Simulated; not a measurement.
# AcAs (WC type): response to moved atoms and strain

Aim: move atoms of AcAs (WC type) or strain its cell, and read the forces, the stress and the rise in energy. This structure was made by substitution into a known type, so it needn't be the compound's stable form.

Program: an electronic-structure code. Level of theory: DFT PBE, scalar-relativistic, plane waves, PAW. These are calculated values, not measurements.

3 further runs of the same task are left out: 2 that didn't finish, 1 set aside as unsound or not needed.

## Step 1: The system as given

The structure is hexagonal, space group P-6m2 (No. 187). The conventional cell has a = 4.386 Å, b = 4.386 Å, c = 4.017 Å, α = 90.00°, β = 90.00°, γ = 120.00°. Around Ac (site symmetry -6m2) lie 6 As at 3.23 Å. As (site symmetry -6m2) has 6 Ac at 3.23 Å as nearest neighbours.

Structure file:

```cif
data_structure
_symmetry_space_group_name_H-M 'P 1'
_symmetry_Int_Tables_number 1
_cell_length_a 4.3862
_cell_length_b 4.3862
_cell_length_c 4.0170
_cell_angle_alpha 90.000
_cell_angle_beta 90.000
_cell_angle_gamma 120.000
_cell_volume 66.93
loop_
_atom_site_label
_atom_site_type_symbol
_atom_site_fract_x
_atom_site_fract_y
_atom_site_fract_z
_atom_site_occupancy
Ac1 Ac 0.00000 0.00000 0.00000 1
As1 As 0.66667 0.33333 0.50000 1
```

This cell comes from an earlier session at PBE: 33.464 Å³/atom at 0.00 GPa, on a 10×10×8 mesh.

The changes: atom 2 (As) moved 0.05 Å along z; atom 1 (Ac) moved 0.02 Å along x; strain e1 = +0.02, atoms carried along; strain e1 = +0.03, atoms carried along; all atoms moved at random (σ = 0.06 Å), cell strained at random (1 %); all atoms moved at random (σ = 0.15 Å), cell strained at random (1 %).

## Step 2: Atom 2 (As) moved 0.05 Å along z

input.yaml reads:

```yaml
crystal:
  lattice:
    - [4.3861968222, 0.0, 0.0]
    - [-2.1930984111, 3.798557874, 0.0]
    - [0.0, 0.0, 4.0169588124]
  atoms:
    - { symbol: Ac, position: [0.0, 0.0, 0.0] }
    - { symbol: As, position: [0.6666666667, 0.3333333333, 0.5124472275] }
basis:
  ecutwfc: 600
  ecutrho_ratio: 5
kpoints:
  mp_grid: { grid: [10, 10, 8] }
hamiltonian:
  xc: pbe
scf:
  occupations: { method: gaussian, width: 0.05 }
output:
  forces: true
  stress: true
  eigenvalues: true
  write_density: true
  write_potential: true
  elf: true
  volumetric_format: npy
```

On the command line:

```console
$ dft run input.yaml --threads 2 --pin off --max-ram 3072MiB --backend cpu --events-out ev --progress --plain --runs-dir out
```

What it wrote:

```text
Warning: RAYON_NUM_THREADS=2 ignored (pool sized by the plan → 2); use --threads N
Engine: dft, x86_64-unknown-linux-gnu
Pseudopotentials: kind: paw
Pseudopotential: Ac, paw, valence charge 21, recommended cutoff 590 eV (normal), Ac.paw
Pseudopotential: As, paw, valence charge 15, recommended cutoff 420 eV (normal), As.paw
Functional definition: PBE
  parameter kappa = 0.804
  parameter beta = 0.06672455060314922
  exchange = pbe_x(kappa = kappa, mu = beta*pi^2/3)
  correlation = pbe_c(beta = beta)
Crystal: 2 atoms, lattice volume = 66.927 Å³
Basis set: ecut = 600 eV, 2243 PW (Γ), exchange–correlation on 80×80×72 points (8 copies of the dense FFT grid, shifted against one another)
Bands: 22, of which v1, the nominal top of the filled ones, is band 18 counted from 1 (17 counted from 0)
Symmetry: 6 space group operations
Space group: P3m1 (ITA 156), of the structure as read, at distance tolerance 4.1e-5 Å
k-points: 94 of 800 (time reversal used)
Non-local potential: Ac, projectors of the file, l = 0: 3, l = 1: 3, l = 2: 3, l = 3: 3
Non-local potential: As, projectors of the file, l = 0: 2, l = 1: 2, l = 2: 3, l = 3: 1
PAW form: soft (Blöchl's): semilocal exchange-correlation on the pseudo side does not see the compensation charge
PAW one-centre angular grid: Ac, 590 points (default); XC on 64 Gauss nodes
PAW one-centre angular grid: As, 590 points (default); XC on 64 Gauss nodes
Initial density: superposition of atomic densities (chi_scale 0.1, normalization cell, long waves kept (reshape's long-wave potential 0.00 eV rms))
Initial wavefunctions: pseudopotential atomic-orbital guess
Functional: x = pbe(κ = 0.804, μ = 0.2195149727645171), c = pbe(β = 0.06672455060314922)
SCF iter   1: F=—  HF=-20893.971863 eV  |F-HF|=—  |Δ(HF+E_count)|=         —  Δρ=4.49e-2  dr2=2.21e0  ethr=3.10e-3  ⟨swp⟩=11.0  Hψ=13446  notcnv=0
preconditioner: auto → Resta (q_TF=auto, 2.460 Å⁻¹)  ε∞=3.3  [insulator: Δε(μ)=0.117 eV  Ē_g=11.117 eV  σ=0.050 eV  W_gap=0.63  n_scr=20 (ndim 8)  ℏωp=17.0 eV  f_vac=0.000  D(μ)=0.25/eV (n_scr^D=0)  ε∞_Penn≈3.3]
SCF iter   2: F=—  HF=-20893.310747 eV  |F-HF|=—  |Δ(HF+E_count)|=   6.61e-1  Δρ=2.06e-2  dr2=3.48e-1  ethr=3.10e-3  ⟨swp⟩=3.6  Hψ=4759  notcnv=0
SCF iter   3: F=—  HF=-20893.199848 eV  |F-HF|=—  |Δ(HF+E_count)|=   1.11e-1  Δρ=9.18e-3  dr2=6.60e-2  ethr=9.67e-4  ⟨swp⟩=3.4  Hψ=3981  notcnv=0
SCF iter   4: F=—  HF=-20893.189365 eV  |F-HF|=—  |Δ(HF+E_count)|=   1.05e-2  Δρ=2.13e-3  dr2=6.30e-3  ethr=1.83e-4  ⟨swp⟩=3.1  Hψ=3775  notcnv=0
SCF iter   5: F=—  HF=-20893.190221 eV  |F-HF|=—  |Δ(HF+E_count)|=   8.55e-4  Δρ=9.06e-4  dr2=5.95e-4  ethr=1.75e-5  ⟨swp⟩=2.0  Hψ=3262  notcnv=0
SCF iter   6: F=—  HF=-20893.190834 eV  |F-HF|=—  |Δ(HF+E_count)|=   6.13e-4  Δρ=1.37e-4  dr2=1.33e-5  ethr=1.65e-6  ⟨swp⟩=2.0  Hψ=2807  notcnv=0
SCF iter   7: F=—  HF=-20893.190845 eV  |F-HF|=—  |Δ(HF+E_count)|=   1.13e-5  Δρ=3.85e-5  dr2=9.33e-7  ethr=3.69e-8  ⟨swp⟩=2.1  Hψ=2889  notcnv=0
SCF iter   8: F=-20893.190847 eV  HF=-20893.190847 eV  |F-HF|=1.12e-8  |Δ(HF+E_count)|=   1.68e-6  Δρ=5.80e-6  dr2=2.36e-8  ethr=2.78e-10  ⟨swp⟩=14.5  Hψ=19766  notcnv=0
SCF 1 converged in 8 iterations: F = -20893.190847 eV  dr2 = 2.36e-8
  Residual-converged pass: ⟨swp⟩=1.1  Hψ=2451  notcnv=0  max |occ|·‖R‖ = 7.0e-9 eV (tolerance 1.0e-8 eV)  dr2=2.36e-8  dr2_onsite=1.22e-8  max |Δocc| = 7.9e-13
SCF converged after 8 iterations
Free energy (F): -20893.190847 eV
Harris-Foulkes:  -20893.190847 eV  (|F-HF|=1.12e-8)
Internal energy: -20893.190844 eV  (E = F + TS)
E sigma→0 (E₀):  -20893.190845 eV
Entropy (-TS):   -0.000003 eV (-0.001 meV/atom)
Fermi energy:    11.236075 eV
--- Per-component energies (eV) ---
  E_band       = -868.106422
  E_kinetic    = 499.924014
  E_local      = -5205.118776  (includes V_loc(G=0)·N_el)
  E_nonlocal   = -39.798777
  E_hartree    = 2192.400065
  E_xc         = -697.735274
  E_vxc        = -302.534076  (∫ρ·V_xc dr)
  E_paw        = -13486.393870  (= ΣΔE_a)
  E_vpaw       = -205.381638  (= ΣTr[D̂ρ^β])
  E_aug_tail   = 0.000644  (compensation charges beyond the density's cutoff)
  E_ewald      = -4156.468870
  E_smearing   = -0.000003  (= −TS)
  E_closure    = -0.000000  (closes the sum)
  Σ components = -20893.190847   (vs F -20893.190847, Δ=0.00e0)
--- Forces (eV/Å), atoms counted from 1 ---
  atom   1  Ac    -0.00000000    -0.00000000     0.04860765
  atom   2  As     0.00000000     0.00000000    -0.04858189
  max |Σ_I F_I| component: 2.58e-5 eV/Å
--- Stress (GPa, compression-positive) ---
        0.043255       0.000000       0.000000
        0.000000       0.043255       0.000000
        0.000000       0.000000       0.028125
  P = ⅓ Tr σ = 0.0382 GPa (0.382 kbar)
--- Band table (eV; the first three rows and the last of 94) ---
  k-point 0: bands = ["-63.1137", "-63.1137", "-63.0919", "-63.0847", "-63.0847", "-23.9050", "-22.8829", "-22.8829", "-22.8799", "-22.8694", "-22.8694", "-3.5121", "-3.5121", "-3.3523", "1.1414", "10.1413", "10.1413", "11.0302", "11.5689", "12.5145", "14.9751", "14.9751"]
  k-point 1: bands = ["-63.1137", "-63.1137", "-63.0919", "-63.0847", "-63.0847", "-23.9006", "-22.8829", "-22.8829", "-22.8797", "-22.8694", "-22.8694", "-3.5098", "-3.4999", "-3.4999", "1.3482", "10.1627", "10.1954", "10.1954", "12.0139", "12.9604", "14.2441", "14.2441"]
  k-point 2: bands = ["-63.1137", "-63.1137", "-63.0918", "-63.0847", "-63.0847", "-23.8901", "-22.8831", "-22.8831", "-22.8793", "-22.8694", "-22.8694", "-3.8488", "-3.4700", "-3.4700", "1.8366", "8.8867", "10.3203", "10.3203", "13.0640", "13.4793", "13.4793", "13.5482"]
  k-point 93: bands = ["-63.1137", "-63.1137", "-63.0916", "-63.0848", "-63.0848", "-23.8584", "-22.8835", "-22.8792", "-22.8784", "-22.8692", "-22.8691", "-3.9663", "-3.8147", "-3.6996", "1.8660", "8.3812", "9.2212", "11.0032", "12.9717", "14.5463", "15.0986", "15.7146"]
```

Wall time 13 s (2 threads of Intel Xeon Platinum 8488C (Sapphire Rapids), shared host); peak memory 0.61 GiB.

Result: volume 33.464 Å³/atom, pressure 0.04 GPa, mesh gap 0.22 eV.

Forces on the atoms, as numbers:

```tsv
atom	x (eV/Å)	y (eV/Å)	z (eV/Å)
Ac1	0.000	0.000	0.049
As2	0.000	0.000	-0.049
```

Density in a lattice plane of the grid's cell (edges 4.39 and 4.02 Å, at 0.000 of the third edge), which holds Ac.

Ten even steps from '0' (-0.10 e/Å³) to '9' (44.50 e/Å³):
```
222100000000000000000122
121000000000000000000012
000000000000000000000000
000000000000000000000000
000000000000000000000000
000000000000000000000000
000000000000000000000000
000000000000000000000000
000000000000000000000000
000000000000000000000000
000000000000000000000000
000000000000000000000000
000000000000000000000000
000000000000000000000000
000000000000000000000000
121000000000000000000012
222100000000000000000122
932100000000000000000123
```
Columns run along the first of these edges and rows up along the second, over one cell in 24 and 18 even steps from the bottom left corner. Atoms in the plane (fractional): Ac at (1.00, 0.00).

ELF in the same plane.

Values, 10 rows by 12 columns:
```
0.10 0.35 0.67 0.55 0.17 0.12 0.20 0.12 0.17 0.55 0.67 0.35
0.68 0.69 0.61 0.30 0.17 0.34 0.50 0.34 0.17 0.30 0.61 0.69
0.52 0.43 0.24 0.17 0.36 0.60 0.67 0.60 0.36 0.17 0.24 0.43
0.08 0.08 0.13 0.32 0.58 0.69 0.70 0.69 0.58 0.32 0.13 0.08
0.04 0.07 0.19 0.45 0.65 0.70 0.70 0.70 0.64 0.45 0.19 0.07
0.08 0.08 0.13 0.31 0.57 0.68 0.70 0.68 0.57 0.31 0.13 0.08
0.51 0.43 0.25 0.17 0.32 0.56 0.64 0.56 0.32 0.17 0.25 0.43
0.68 0.69 0.63 0.32 0.15 0.27 0.41 0.27 0.15 0.32 0.63 0.69
0.10 0.35 0.67 0.57 0.16 0.09 0.14 0.09 0.16 0.57 0.67 0.35
0.00 0.07 0.61 0.64 0.21 0.07 0.09 0.07 0.21 0.64 0.61 0.07
```
Columns run along the first of these edges and rows up along the second, over one cell in 12 and 10 even steps from the bottom left corner. Atoms in the plane (fractional): Ac at (1.00, 0.00).

Both are smooth fields of the valence electrons: close to the nuclei they are not physical.

Maxima of ELF outside the ion cores: 0.75 beside As, off the lines to its neighbours, 1.2 Å from As.

ELF in the plane through atom 1 (Ac) and two of its nearest As neighbours, 7.2 Å on a side, that atom in the middle and its first bond to the right.

Ten even steps from '0' (0.00) to '9' (0.74):
```
8413895269974368996210000
6000696369852237997410000
8314885269974368997310000
9989972259998899984100000
4677520146899999742111232
1111000112233333211246776
2100111002356542113689999
2111110137998986215999889
1001110169841389526997436
1000100279600069636985223
0111221159831489526997436
1245654236898997225999889
3678998632467752014689999
5899999963111100011223333
6899999985210011100235654
5899999985211111003799898
3689999874100111016984138
2357888742100010027960006
3223344321011222115983148
```
Atoms in the plane (Å from the middle): As (3.2, 0.0), Ac (3.0, -3.2), As (0.2, 3.2), Ac (0.0, 0.0), Ac (-3.0, 3.2).

## Step 3: Atom 1 (Ac) moved 0.02 Å along x

input.yaml reads:

```yaml
crystal:
  lattice:
    - [4.3861968222, 0.0, 0.0]
    - [-2.1930984111, 3.798557874, 0.0]
    - [0.0, 0.0, 4.0169588124]
  atoms:
    - { symbol: Ac, position: [0.0045597589, 0.0, 0.0] }
    - { symbol: As, position: [0.6666666667, 0.3333333333, 0.5] }
basis:
  ecutwfc: 600
  ecutrho_ratio: 5
kpoints:
  mp_grid: { grid: [10, 10, 8] }
hamiltonian:
  xc: pbe
scf:
  occupations: { method: gaussian, width: 0.05 }
output:
  forces: true
  stress: true
  eigenvalues: true
```

On the command line:

```console
$ dft run input.yaml --threads 2 --pin off --max-ram 3072MiB --backend cpu --events-out ev --progress --plain --runs-dir out
```

What it wrote, shortened:

```text
Warning: RAYON_NUM_THREADS=2 ignored (pool sized by the plan → 2); use --threads N
[...]
[... 4 set-up lines as earlier in the session ...]
[...]
Crystal: 2 atoms, lattice volume = 66.927 Å³
Basis set: ecut = 600 eV, 2243 PW (Γ), exchange–correlation on 80×80×72 points (8 copies of the dense FFT grid, shifted against one another)
Bands: 22, of which v1, the nominal top of the filled ones, is band 18 counted from 1 (17 counted from 0)
Symmetry: 2 space group operations
Space group: Pm (ITA 6), of the structure as read, at distance tolerance 4.1e-5 Å
k-points: 260 of 800 (time reversal used)
[...]
SCF iter   1: F=—  HF=-20893.972171 eV  |F-HF|=—  |Δ(HF+E_count)|=         —  Δρ=4.50e-2  dr2=2.21e0  ethr=3.10e-3  ⟨swp⟩=11.5  Hψ=37788  notcnv=0
[...]
SCF iter   9: F=-20893.191146 eV  HF=-20893.191146 eV  |F-HF|=2.61e-8  |Δ(HF+E_count)|=   1.35e-7  Δρ=6.26e-6  dr2=3.65e-8  ethr=2.78e-10  ⟨swp⟩=9.6  Hψ=35400  notcnv=0
[...]
SCF converged after 9 iterations
Free energy (F): -20893.191146 eV
[...]
E sigma→0 (E₀):  -20893.191127 eV
Entropy (-TS):   -0.000037 eV (-0.019 meV/atom)
Fermi energy:    11.271038 eV
[...]
--- Forces (eV/Å), atoms counted from 1 ---
  atom   1  Ac    -0.05329547    -0.00103663     0.00000000
  atom   2  As     0.05329771     0.00103724    -0.00000000
[...]
--- Stress (GPa, compression-positive) ---
       -0.004194       0.113329       0.000000
        0.113329      -0.001726       0.000000
        0.000000       0.000000       0.017823
  P = ⅓ Tr σ = 0.0040 GPa (0.040 kbar)
--- Band table (eV; the first three rows and the last of 260) ---
  k-point 0: bands = ["-63.1154", "-63.1152", "-63.0931", "-63.0869", "-63.0851", "-23.9059", "-22.8835", "-22.8831", "-22.8804", "-22.8699", "-22.8698", "-3.5129", "-3.5125", "-3.3516", "1.1408", "10.1345", "10.1554", "11.0767", "11.5239", "12.5089", "14.9367", "15.0141"]
[...]
```

It took 28 s on 2 threads of Intel Xeon Platinum 8488C (Sapphire Rapids), shared host; peak memory 0.91 GiB.

Result: volume 33.464 Å³/atom, pressure 0.00 GPa, gap on the mesh 0.14 eV.

Forces on the atoms, as numbers:

```tsv
atom	x (eV/Å)	y (eV/Å)	z (eV/Å)
Ac1	-0.053	-0.001	0.000
As2	0.053	0.001	0.000
```

[end of part 1 of 2]
